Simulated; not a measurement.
# Se (diamond type): how the settings move a single-point run

Question: which choices in the input matter for Se (diamond type)?

Program: an electronic-structure code. Level of theory: reference: DFT, LDA, all-electron PAW with datasets made for the crystal, scalar-relativistic. These are calculated values, not measurements.

1 further run of the same task is left out (for a known fault of the program). Runs told in other sessions of the task aren't counted.

**1. The starting structure**

Symmetry: Fd-3m, No. 227, cubic system. The conventional cell has a = 5.820 Å, b = 5.820 Å, c = 5.820 Å, α = 90.00°, β = 90.00°, γ = 90.00°. Se (site symmetry -43m) is surrounded by 4 Se at 2.52 Å.

Structure file:

```
CELL_PARAMETERS angstrom
0.00000 2.91025 2.91025
2.91025 0.00000 2.91025
2.91025 2.91025 0.00000
ATOMIC_POSITIONS crystal
Se 0.87500 0.87500 0.87500
Se 0.12500 0.12500 0.12500
```

**2. The reference run**

The input, input.yaml:

```yaml
crystal:
  lattice:
    - [0.0, 2.9102492979, 2.9102492979]
    - [2.9102492979, 0.0, 2.9102492979]
    - [2.9102492979, 2.9102492979, 0.0]
  atoms:
    - { symbol: Se, position: [-0.125, -0.125, -0.125] }
    - { symbol: Se, position: [0.125, 0.125, 0.125] }
kpoints:
  mp_grid: { grid: [11, 11, 11] }
scf:
  occupations: { method: fermi_dirac, width: 0.08 }
hamiltonian:
  xc: lda
  pseudopotentials: { kind: all_electron, datasets: crystal }
output:
  forces: true
  stress: true
  eigenvalues: true
```

Command:

```console
> dft run input.yaml --threads 1 --pin off --max-ram 2048MiB --backend cpu --events-out ev --progress --plain --runs-dir out
```

From the output:

```text
[...]
Basis set: ecut = 180 eV, 283 PW (Γ)
[...]
k-points: 56 of 1331
[...]
SCF iter   1: F=—  HF=-132078.553084 eV  |F-HF|=—  |Δ(HF+E_count)|=         —  Δρ=1.34e-2  dr2=7.10e-2  ethr=5.86e-4  ⟨swp⟩=4.2  Hψ=3844  notcnv=0
preconditioner: auto → none  [metal: Δε(μ)=0.053 eV  Ē_g=11.158 eV  σ=0.080 eV  W_gap=0.16  n_scr=8 (ndim 8)  ℏωp=18.3 eV  f_vac=0.000  D(μ)=1.66/eV (n_scr^D=14)  sad-step TF]
SCF iter   2: F=—  HF=-132078.546970 eV  |F-HF|=—  |Δ(HF+E_count)|=   6.11e-3  Δρ=7.89e-3  dr2=2.73e-2  ethr=5.86e-4  ⟨swp⟩=2.0  Hψ=933  notcnv=0
[...]
SCF iter   7: F=—  HF=-132078.541103 eV  |F-HF|=—  |Δ(HF+E_count)|=   1.34e-9  Δρ=4.94e-6  dr2=5.17e-9  ethr=1.00e-12  ⟨swp⟩=1.1  Hψ=563  notcnv=0
SCF iter   8: F=-132078.541103 eV  HF=-132078.541103 eV  |F-HF|=1.75e-10  |Δ(HF+E_count)|=   2.70e-8  Δρ=7.14e-7  dr2=3.23e-10  ethr=1.00e-12  ⟨swp⟩=3.8  Hψ=1342  notcnv=0
[...]
SCF converged after 8 iterations
Free energy (F): -132078.541092 eV
[...]
E sigma→0 (E₀):  -132078.524056 eV
[...]
Fermi energy:    9.357731 eV
[...]
  P = ⅓ Tr σ = 11.6083 GPa (116.083 kbar)
[...]
```

Run time: 5.6 s. Hardware: 1 thread of Arm Neoverse V1, shared host; peak memory 0.33 GiB.

**3. Changed: mp_grid.grid [7, 7, 7]**

Edit input.yaml of step 2 so:

```diff
@@ -9,3 +9,3 @@
 kpoints:
-  mp_grid: { grid: [11, 11, 11] }
+  mp_grid: { grid: [7, 7, 7] }
 scf:
```

Command:

```console
> dft run input.yaml --threads 1 --pin off --max-ram 2048MiB --backend cpu --events-out ev --progress --plain --runs-dir out
```

Log, cut to the lines that bear on the results:

```text
[...]
Pseudopotentials: kind: all_electron
Pseudopotential: Se, paw, valence charge 16, recommended cutoff 180 eV (normal), Koelling and Harmon's equation, gaussian nucleus
Functional definition: SPW92
[...]
Crystal: 2 atoms, lattice volume = 49.297 Å³
Basis set: ecut = 180 eV, 283 PW (Γ)
Bands: 10, of which v1, the nominal top of the filled ones, is band 6 counted from 1 (5 counted from 0)
Symmetry: 48 space group operations
Space group: Fd-3m (ITA 227), of the structure as read, at distance tolerance 3.7e-5 Å
k-points: 20 of 343
[...]
SCF iter   1: F=—  HF=-132078.555808 eV  |F-HF|=—  |Δ(HF+E_count)|=         —  Δρ=1.35e-2  dr2=7.23e-2  ethr=5.93e-4  ⟨swp⟩=4.0  Hψ=1374  notcnv=0
[...]
SCF iter   6: F=-132078.543291 eV  HF=-132078.543291 eV  |F-HF|=4.25e-9  |Δ(HF+E_count)|=   3.26e-9  Δρ=1.98e-6  dr2=5.63e-10  ethr=6.12e-10  ⟨swp⟩=2.0  Hψ=337  notcnv=0
[...]
SCF converged after 6 iterations
Free energy (F): -132078.543280 eV
[...]
E sigma→0 (E₀):  -132078.528197 eV
Entropy (-TS):   -0.030166 eV (-15.083 meV/atom)
Past the cutoff: the bands carry plane waves up to 1.75 times it, of which those up to 1.5 times it add -0.000435 eV an atom, each by itself; the spheres take 0.000279 eV an atom off the energy for waves past 1.75 times it
By the cutoff:   a pressure is off by up to 0.006 GPa (1.2 times the spheres' own share and the shells' term, over an atom's volume, and 0.004 GPa: a bound that held against runs at twice the plane waves)
Past the cutoffs: a stress includes 0.0020 GPa for waves and charges beyond them, in addition to the slope of what the spheres take
In the spheres:  the bands' charges fall short by 1.3e-6 e at most (sound up to 1e-3), those of shells solved beside the bands by 4.2e-8 e (sound up to 5e-4)
Fermi energy:    9.356341 eV
[...]
  The terms above E_closure are by the made datasets' own strengths, without shells solved beside the bands.
--- Forces (eV/Å), atoms counted from 1 ---
  atom   1  Se     0.00000000     0.00000000     0.00000000
  atom   2  Se    -0.00000000    -0.00000000     0.00000000
[...]
--- Stress (GPa, compression-positive) ---
       11.774222      -0.000000       0.000000
       -0.000000      11.774222       0.000000
        0.000000      -0.000000      11.774222
  P = ⅓ Tr σ = 11.7742 GPa (117.742 kbar)
  It holds what live shells' own plane waves past their cutoff add
--- Band table (eV; the first three rows and the last of 20) ---
  k-point 0: bands = ["-7.8074", "-0.0971", "5.0573", "5.0573", "5.0573", "8.2111", "8.2111", "8.2111", "13.4335"]
[...]
```

Run time: 2.3 s. Hardware: 1 thread of Arm Neoverse V1, shared host; peak memory 0.31 GiB.

Changing the k-point mesh moves the energy by -1.1 meV/atom. The energy is not variational in the mesh, so the sign tells nothing. Cost: 6 SCF cycles against 8, 2.3 s against 5.6 s.

**4. Side by side**

| run | ending | energy change | pressure (GPa) | gap (eV) | force (eV/Å) | cycles | time |
| --- | --- | --- | --- | --- | --- | --- | --- |
| reference | converged | 0 | 11.6 | 0.00 | 0.00 | 8 | 5.6 s |
| 1: mp_grid.grid [7, 7, 7] | converged | -1.1 meV/atom | 11.8 | 0.00 | 0.00 | 6 | 2.3 s |

Residual by cycle in the longest SCF loop of each run; runs are numbered as in the table. The quantity is the density residual dr2, in eV.

| cycle | reference | run 1 |
| --- | --- | --- |
| 1 | 0.071 | 0.0723 |
| 2 | 0.0273 | 0.00878 |
| 3 | 1.2e-4 | 1.1e-4 |
| 4 | 1.3e-5 | 4.3e-7 |
| 5 | 9.4e-7 | 7.3e-8 |
| 6 | 6.6e-9 | 5.6e-10 |
| 7 | 5.2e-9 | - |
| 8 | 3.2e-10 | - |

Changing the k-point mesh moves the energy by -1.1 meV/atom. Sampling errors of the energy have no fixed sign. Cost: 6 SCF cycles against 8, 2.3 s against 5.6 s. 
